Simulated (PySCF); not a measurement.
# C3H3GdO2 (Gd(mal)2+): the cost of one run

The runs use PySCF 2.14.0; BP86, Gd lcecp-1-SVP with ECP53, O def2-SVP, C def2-SVP, H def2-SVP; scalar-relativistic core potentials, no spin–orbit coupling.

3 further runs of the same task are left out: 2 for a known fault of the program, 1 that didn't finish. Runs told in other sessions of the task aren't counted.

## (1) Starting geometry

9 atoms, charge 2, spin multiplicity 1.

Bond lengths: Gd1–O2 2.473 Å, Gd1–O3 2.473 Å, O2–C4 1.270 Å, O3–C5 1.270 Å, C4–C6 1.405 Å, C4–H7 1.107 Å, C5–C6 1.405 Å, C5–H8 1.107 Å, C6–H9 1.080 Å. Angles: O2–Gd1–O3 69.0°, Gd1–O2–C4 138.3°, Gd1–O3–C5 138.3°, O2–C4–C6 125.3°, O2–C4–H7 115.6°, C6–C4–H7 119.1°, O3–C5–C6 125.3°, O3–C5–H8 115.6°, C6–C5–H8 119.1°, C4–C6–C5 124.0°, C4–C6–H9 118.0°, C5–C6–H9 118.0°.

Coordinates:

```xyz
9
charge 2, multiplicity 1
Gd    0.0000    0.0000    0.0000
O     1.4000    0.0000    2.0380
O    -1.4000    0.0000    2.0380
C     1.2400    0.0000    3.2980
C    -1.2400    0.0000    3.2980
C     0.0000    0.0000    3.9580
H     2.1700    0.0000    3.8980
H    -2.1700    0.0000    3.8980
H     0.0000    0.0000    5.0380
```

Formal oxidation states: Gd +3. Ligands: mal is a β-dialdehyde anion (malondialdehyde). Each metal's 7 4f electrons lie in its core potential, so multiplicities, spins and levels count the valence alone.

## (2) SCF at the start, singlet

Input file run.py (the lines that set the calculation):

```python
mol = gto.M(atom='''
Gd     0.00000     0.00000     0.00000
O      1.40000     0.00000     2.03800
O     -1.40000     0.00000     2.03800
C      1.24000     0.00000     3.29800
C     -1.24000     0.00000     3.29800
C      0.00000     0.00000     3.95800
H      2.17000     0.00000     3.89800
H     -2.17000     0.00000     3.89800
H      0.00000     0.00000     5.03800''',
    basis={'Gd': 'lcecp-1-SVP', 'O': 'def2-SVP', 'C': 'def2-SVP', 'H': 'def2-SVP'},
    ecp={'Gd': 'lcecp-1-SVP'},
    charge=2, spin=0)
mf = dft.RKS(mol, xc='B88,P86')
mf.grids.atom_grid = (50, 194)  # f atoms: unpruned, at least (60, 302)
mf = mf.density_fit()  # fitting sets: Gd AutoAux, O def2-universal-JKFIT, C def2-universal-JKFIT, H def2-universal-JKFIT
mf.conv_tol = 1e-08; mf.max_cycle = 55
mf.kernel(dm0)  # dm0: free metal ions and neutral atoms
```

The run is started by

```console
$ OMP_NUM_THREADS=2 python run.py
```

Q: Estimate wall time and peak memory on 2 threads of Arm Neoverse N1, shared host.

About 9.7 s, with a peak of 0.68 GiB.
